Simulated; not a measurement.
**Exchange and kinetic functionals tested on atomic densities: Xe, Np²⁵⁺, Mg, Yb⁺, As⁴⁺, Sc¹⁹⁺**

An exercise on one series of results from a longer session: the logs are not shown, and one member is left open.

Program: a radial shooting solver on a logarithmic mesh, Libxc functionals. Level of theory: non-relativistic Kohn-Sham, LDA (Slater exchange, Perdew-Wang correlation), spin-polarised, spherical densities, point nucleus; open shells are filled with parallel spins first. These are calculated values, not measurements, unless marked.

### The atom as given

```
species : Xe ([Xe]), Np²⁵⁺ ([Xe] 4f14), Mg ([Ne] 3s2), Yb⁺ ([Xe] 4f14 6s1), As⁴⁺ ([Ar] 3d10 4s1), Sc¹⁹⁺ ([He])
```

The first run:

The run's settings:

```text
Z 54
configuration [Xe]
relativity non-relativistic
functional lda,pw
spin polarised
nucleus point
```

Steps of the session up to this table: Xe, [Xe].

One table of the session follows, with a row left open; its other results are not shown here.

Sizes of the orbitals, from the radial functions (bohr):

| level | <r> | outermost maximum (interpolated) | 90 % within | nodes |
| --- | --- | --- | --- | --- |
| 3s | 0.3209 | 0.293 | 0.470 | 2 |
| 3p | 0.3110 | 0.279 | 0.465 | 1 |
| 3d | 0.2814 | 0.227 | 0.441 | 0 |
| 4s | 0.7472 | 0.688 | 1.08 | 3 |
| 4p | 0.7781 | 0.705 | 1.14 | 2 |
| 4d | ? | ? | ? | ? |
| 5s | 1.936 | 1.69 | 2.83 | 4 |
| 5p | 2.327 | 1.92 | 3.50 | 3 |

Estimate the missing values for 4d.

**Answer.** <r>: 0.8718; outermost maximum (interpolated): 0.745; 90 % within: 1.32; nodes: 1. In the column «<r>» it lies between 4p (0.7781) and 5s (1.936).

Cost: 6 timed runs behind this took 0.04 to 0.22 s of wall time each (median 0.14 s), on one thread (processor not recorded).
